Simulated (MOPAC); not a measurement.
# CH5FOSi2 (SMILES O=C[SiH2][SiH2]F): a chain of runs

We compute a geometry optimisation (singlet CH5FOSi2, PM6-D3H4), then the harmonic vibrations (singlet CH5FOSi2, PM6-D3H4), then energy and one-electron properties (singlet CH5FOSi2, PM6-D3H4), then the vertical excitations (singlet CH5FOSi2, INDO/S(10 orbitals)), then the energy (doublet [CH5FOSi2]+, PM6-D3H4), then a geometry optimisation (doublet [CH5FOSi2]+, PM6-D3H4) of CH5FOSi2. 

The calculation is run with MOPAC 23.2.5.

8 further runs of the same task are left out: 1 that didn't finish, 7 set aside as unsound or not needed.

## (1) Starting point

The species is CH5FOSi2 (10 atoms), meant as a singlet with charge 0. As SMILES, `O=C[SiH2][SiH2]F`. All atoms were displaced at random from a relaxed shape. The run starts from this shape.

Bond lengths: O1–C2 1.241 Å, C2–Si3 1.962 Å, Si3–Si4 2.350 Å, Si4–F5 1.602 Å, C2–H6 1.067 Å, Si3–H7 1.432 Å, Si3–H8 1.452 Å, Si4–H9 1.406 Å, Si4–H10 1.459 Å. Some angles: O1–C2–Si3 120.8°, C2–Si3–Si4 101.8°, Si3–Si4–F5 104.4°, O1–C2–H6 122.3°, Si3–C2–H6 116.8°, C2–Si3–H7 103.8°, C2–Si3–H8 105.6°, Si4–Si3–H7 118.9°, Si4–Si3–H8 118.4°, Si3–Si4–H9 116.2°.

## (2) A geometry optimisation at PM6-D3H4 (run 1)

Contents of input.mop:

```
GNORM=0.5 CYCLES=300 EF PRECISE PM6-D3H4 AUX(PRECISION=9) THREADS=1
CH5FOSi2, PM6-D3H4
O=C[SiH2][SiH2]F
O     -1.941130    -1.143105     0.301160
C     -1.698400    -0.034126     0.801494
Si    -0.007522     0.888518     0.427680
Si     1.119277    -0.694232    -0.894347
F      2.602298    -0.106024    -1.043376
H     -2.405841     0.484011     1.408889
H      0.507906     1.195602     1.727473
H     -0.379626     2.154181    -0.177930
H      0.724047    -0.770489    -2.241775
H      1.354987    -2.018850    -0.330726
```

The run is started by

```console
$ mopac input.mop
```

input.out:

```text
MOPAC v23.2.5
PM6-D3H4 CALCULATION RESULTS

 *  PM6-D3H4   - CORRECT DISPERSION AND HYDROGEN BOND TERMS USING THE D3H4 METHOD
 *  PRECISE    - TIGHTER CRITERIA TO BE USED
 *  EF         - USE EF ROUTINE FOR MINIMUM SEARCH
 *  THREADS=1  - MULTI-THREADING NOT USED
 *  CYCLES=    - DO A MAXIMUM OF 300 STEPS
 *  GNORM      - EXIT WHEN GRADIENT NORM DROPS BELOW 0.500
 *  AUX        - OUTPUT AUXILIARY INFORMATION
GNORM=0.5 CYCLES=300 EF PRECISE PM6-D3H4 AUX(PRECISION=9) THREADS=1
 CH5FOSi2, PM6-D3H4
 O=C[SiH2][SiH2]F
   ATOM   CHEMICAL          X               Y               Z
  NUMBER   SYMBOL      (ANGSTROMS)     (ANGSTROMS)     (ANGSTROMS)

     1       O         -1.94113000  *  -1.14310500  *   0.30116000  *
     2       C         -1.69840000  *  -0.03412600  *   0.80149400  *
     3      Si         -0.00752200  *   0.88851800  *   0.42768000  *
     4      Si          1.11927700  *  -0.69423200  *  -0.89434700  *
     5       F          2.60229800  *  -0.10602400  *  -1.04337600  *
     6       H         -2.40584100  *   0.48401100  *   1.40888900  *
     7       H          0.50790600  *   1.19560200  *   1.72747300  *
     8       H         -0.37962600  *   2.15418100  *  -0.17793000  *
     9       H          0.72404700  *  -0.77048900  *  -2.24177500  *
    10       H          1.35498700  *  -2.01885000  *  -0.33072600  *

          CARTESIAN COORDINATES

    NO.       ATOM           X           Y           Z

     1         O         -1.9411     -1.1431      0.3012
     2         C         -1.6984     -0.0341      0.8015
     3        Si         -0.0075      0.8885      0.4277
     4        Si          1.1193     -0.6942     -0.8943
     5         F          2.6023     -0.1060     -1.0434
     6         H         -2.4058      0.4840      1.4089
     7         H          0.5079      1.1956      1.7275
     8         H         -0.3796      2.1542     -0.1779
     9         H          0.7240     -0.7705     -2.2418
    10         H          1.3550     -2.0189     -0.3307

           Empirical Formula: C H5 O Si2 F  =    10 atoms

      MOLECULAR POINT GROUP   :   C1

      RHF CALCULATION, NO. OF DOUBLY OCCUPIED LEVELS = 15

          Geometry optimization using EF

          DIAGONAL MATRIX USED AS START HESSIAN

 CYCLE:     1 TIME:   0.016 TIME LEFT:  2.00D  GRAD.:   104.282 HEAT: -92.51458
 CYCLE:     2 TIME:   0.012 TIME LEFT:  2.00D  GRAD.:   152.710 HEAT: -94.79783
 CYCLE:     3 TIME:   0.008 TIME LEFT:  2.00D  GRAD.:    88.118 HEAT: -96.19830
 CYCLE:     4 TIME:   0.008 TIME LEFT:  2.00D  GRAD.:    46.433 HEAT: -98.30335
 CYCLE:     5 TIME:   0.008 TIME LEFT:  2.00D  GRAD.:    43.804 HEAT: -98.80554
 CYCLE:     6 TIME:   0.008 TIME LEFT:  2.00D  GRAD.:    24.765 HEAT: -99.70204
 CYCLE:     7 TIME:   0.004 TIME LEFT:  2.00D  GRAD.:    18.496 HEAT: -100.4074
 CYCLE:     8 TIME:   0.008 TIME LEFT:  2.00D  GRAD.:    26.080 HEAT: -101.0551
 CYCLE:     9 TIME:   0.008 TIME LEFT:  2.00D  GRAD.:    17.709 HEAT: -101.3956
 CYCLE:    10 TIME:   0.008 TIME LEFT:  2.00D  GRAD.:     9.869 HEAT: -101.6084
 CYCLE:    11 TIME:   0.008 TIME LEFT:  2.00D  GRAD.:     6.581 HEAT: -101.7004
 CYCLE:    12 TIME:   0.004 TIME LEFT:  2.00D  GRAD.:     4.181 HEAT: -101.7536
 CYCLE:    13 TIME:   0.008 TIME LEFT:  2.00D  GRAD.:     4.220 HEAT: -101.8054
 CYCLE:    14 TIME:   0.008 TIME LEFT:  2.00D  GRAD.:     4.279 HEAT: -101.8367
 CYCLE:    15 TIME:   0.008 TIME LEFT:  2.00D  GRAD.:     2.753 HEAT: -101.8633
 CYCLE:    16 TIME:   0.008 TIME LEFT:  2.00D  GRAD.:     1.586 HEAT: -101.8715
 CYCLE:    17 TIME:   0.004 TIME LEFT:  2.00D  GRAD.:     1.414 HEAT: -101.8756
 CYCLE:    18 TIME:   0.008 TIME LEFT:  2.00D  GRAD.:     1.646 HEAT: -101.8809
 CYCLE:    19 TIME:   0.004 TIME LEFT:  2.00D  GRAD.:     1.644 HEAT: -101.8874
 CYCLE:    20 TIME:   0.008 TIME LEFT:  2.00D  GRAD.:     1.032 HEAT: -101.8925
 CYCLE:    21 TIME:   0.008 TIME LEFT:  2.00D  GRAD.:     0.834 HEAT: -101.8942
 CYCLE:    22 TIME:   0.008 TIME LEFT:  2.00D  GRAD.:     0.907 HEAT: -101.8968
 CYCLE:    23 TIME:   0.004 TIME LEFT:  2.00D  GRAD.:     0.859 HEAT: -101.8980
 CYCLE:    24 TIME:   0.008 TIME LEFT:  2.00D  GRAD.:     0.776 HEAT: -101.8999
 CYCLE:    25 TIME:   0.004 TIME LEFT:  2.00D  GRAD.:     0.688 HEAT: -101.9006
 CYCLE:    26 TIME:   0.008 TIME LEFT:  2.00D  GRAD.:     0.841 HEAT: -101.9029
 CYCLE:    27 TIME:   0.008 TIME LEFT:  2.00D  GRAD.:     0.637 HEAT: -101.9036
 CYCLE:    28 TIME:   0.008 TIME LEFT:  2.00D  GRAD.:     0.815 HEAT: -101.9051
 CYCLE:    29 TIME:   0.004 TIME LEFT:  2.00D  GRAD.:     0.644 HEAT: -101.9057
 CYCLE:    30 TIME:   0.008 TIME LEFT:  2.00D  GRAD.:     0.617 HEAT: -101.9086
 CYCLE:    31 TIME:   0.008 TIME LEFT:  2.00D  GRAD.:     0.796 HEAT: -101.9114
 CYCLE:    32 TIME:   0.008 TIME LEFT:  2.00D  GRAD.:     1.262 HEAT: -101.9186
 CYCLE:    33 TIME:   0.004 TIME LEFT:  2.00D  GRAD.:     0.902 HEAT: -101.9207
 CYCLE:    34 TIME:   0.008 TIME LEFT:  2.00D  GRAD.:     0.730 HEAT: -101.9237
 CYCLE:    35 TIME:   0.008 TIME LEFT:  2.00D  GRAD.:     0.669 HEAT: -101.9259
 CYCLE:    36 TIME:   0.008 TIME LEFT:  2.00D  GRAD.:     0.479 HEAT: -101.9276

     GRADIENT =  0.47919 IS LESS THAN CUTOFF =  0.50000

 -------------------------------------------------------------------------------
 GNORM=0.5 CYCLES=300 EF PRECISE PM6-D3H4 AUX(PRECISION=9) THREADS=1
 CH5FOSi2, PM6-D3H4
 O=C[SiH2][SiH2]F

     GEOMETRY OPTIMISED USING EIGENVECTOR FOLLOWING (EF).
     SCF FIELD WAS ACHIEVED

                              PM6-D3H4 CALCULATION

          FINAL HEAT OF FORMATION =       -101.92764 KCAL/MOL =    -426.46524 KJ/MOL

          COSMO AREA              =        140.35 SQUARE ANGSTROMS
          COSMO VOLUME            =        135.59 CUBIC ANGSTROMS

          GRADIENT NORM           =          0.47919          =       0.15153 PER ATOM
          IONIZATION POTENTIAL    =          8.862610 EV
          HOMO LUMO ENERGIES (EV) =         -8.863 -1.142
          NO. OF FILLED LEVELS    =         15
          MOLECULAR WEIGHT        =        108.2193         POINT GROUP:  Cs

          MOLECULAR DIMENSIONS (Angstroms)

            Atom       Atom       Distance
            H     6    F     5     5.61483
            H     8    H    10     3.89518
            H     7    H     9     3.79590

          SCF CALCULATIONS        =         38

          WALL-CLOCK TIME         =      0.270 SECONDS
          COMPUTATION TIME        =      0.273 SECONDS

   ATOM   CHEMICAL          X               Y               Z
  NUMBER   SYMBOL      (ANGSTROMS)     (ANGSTROMS)     (ANGSTROMS)

     1       O         -2.13838843  *  -1.13468439  *   0.34488086  *
     2       C         -1.68202356  *  -0.07166575  *   0.71820000  *
     3      Si          0.05511299  *   0.77200959  *   0.39330812  *
     4      Si          1.17225029  *  -0.60646845  *  -0.81800006  *
     5       F          2.65080838  *  -0.03519426  *  -1.12838090  *
     6       H         -2.34477893  *   0.56372858  *   1.36395073  *
     7       H          0.54884569  *   1.04222756  *   1.78345878  *
     8       H         -0.32947295  *   2.06984591  *  -0.25429074  *
     9       H          0.48939789  *  -0.78620644  *  -2.12113201  *
    10       H          1.34598749  *  -1.90487696  *  -0.12523089  *

                             CARTESIAN COORDINATES

   1    O       -2.138388429    -1.134684388     0.344880862
   2    C       -1.682023562    -0.071665749     0.718199998
   3   Si        0.055112990     0.772009591     0.393308123
   4   Si        1.172250293    -0.606468447    -0.818000058
   5    F        2.650808384    -0.035194264    -1.128380900
   6    H       -2.344778926     0.563728577     1.363950728
   7    H        0.548845688     1.042227562     1.783458775
   8    H       -0.329472954     2.069845909    -0.254290745
   9    H        0.489397895    -0.786206444    -2.121132015
  10    H        1.345987489    -1.904876958    -0.125230894

           Empirical Formula: C H5 O Si2 F  =    10 atoms

      MOLECULAR POINT GROUP   :   Cs

                  EIGENVALUES
 -40.28968 -31.57899 -22.95001 -19.87687 -17.52175 -15.93277 -15.83805 -15.68965
 -14.65609 -14.63724 -13.73072 -12.33135 -11.38268  -9.62250  -8.86261  -1.14224
  -0.82177  -0.24270  -0.17688   0.29184   0.33570   0.90501   1.31964   1.33424
   1.57956   1.85066   1.91014   2.55388   3.07100   3.65421   4.01181   4.33867
   4.41241   4.71456   4.89617

              NET ATOMIC CHARGES AND DIPOLE CONTRIBUTIONS

  ATOM NO.   TYPE          CHARGE      No. of ELECS.   s-Pop       p-Pop       d-Pop
    1          O          -0.417669        6.4177     1.85004     4.56763
    2          C           0.091983        3.9080     1.19580     2.71222
    3         Si           0.249970        3.7500     1.25287     2.04594     0.45122
    4         Si           0.472496        3.5275     1.16606     1.56758     0.79386
    5          F          -0.383609        7.3836     1.93299     5.45062
    6          H           0.086480        0.9135     0.91352
    7          H          -0.027171        1.0272     1.02717
    8          H          -0.025508        1.0255     1.02551
    9          H          -0.023229        1.0232     1.02323
   10          H          -0.023744        1.0237     1.02374
 DIPOLE           X         Y         Z       TOTAL
 POINT-CHG.     0.176     2.010     0.936     2.224
 HYBRID         0.340     0.025    -0.093     0.353
 SUM            0.515     2.035     0.843     2.262

          ATOMIC ORBITAL ELECTRON POPULATIONS

     Atom    s        px        py        pz      x^2-y^2     xz        z^2       yz        xy
    1  O   1.85004   1.75476   1.33104   1.48183
    2  C   1.19580   1.06828   0.86472   0.77922
    3 Si   1.25287   0.59628   0.70307   0.74659   0.06991   0.08304   0.10325   0.09390   0.10112
    4 Si   1.16606   0.27530   0.62904   0.66323   0.18179   0.20690   0.09845   0.16426   0.14246
    5  F   1.93299   1.70447   1.86177   1.88439
    6  H   0.91352
    7  H   1.02717
    8  H   1.02551
    9  H   1.02323
   10  H   1.02374

 *                    *
 * JOB ENDED NORMALLY *
 *                    *

 TOTAL JOB TIME:             0.27 SECONDS

 == MOPAC DONE ==
```

Run time: 0.3 s. Hardware: 1 thread of Arm Neoverse N1, shared host.

The path in brief:

```csv
step,energy from the first frame kept (eV),largest force (eV/Å)
0,0.0000,2.2843
2,-0.1597,2.4227
4,-0.2728,1.1145
6,-0.3423,0.3694
8,-0.3851,0.4900
10,-0.3983,0.1387
12,-0.4029,0.0899
14,-0.4054,0.0538
16,-0.4059,0.0353
18,-0.4064,0.0381
20,-0.4067,0.0193
22,-0.4069,0.0180
24,-0.4070,0.0163
26,-0.4071,0.0123
28,-0.4072,0.0148
30,-0.4075,0.0147
32,-0.4079,0.0245
34,-0.4081,0.0152
35,-0.4082,0.0114
```

After the run. Bond lengths: O1–C2 1.216 Å, C2–Si3 1.958 Å, Si3–Si4 2.148 Å, Si4–F5 1.615 Å, C2–H6 1.122 Å, Si3–H7 1.500 Å, Si3–H8 1.501 Å, Si4–H9 1.482 Å, Si4–H10 1.482 Å. Some angles: O1–C2–Si3 131.2°, C2–Si3–Si4 106.2°, Si3–Si4–F5 110.9°, O1–C2–H6 116.7°, Si3–C2–H6 112.0°, C2–Si3–H7 102.5°, C2–Si3–H8 102.5°, Si4–Si3–H7 117.8°, Si4–Si3–H8 116.4°, Si3–Si4–H9 109.5°.

(Part 1 of 4 ends here.)
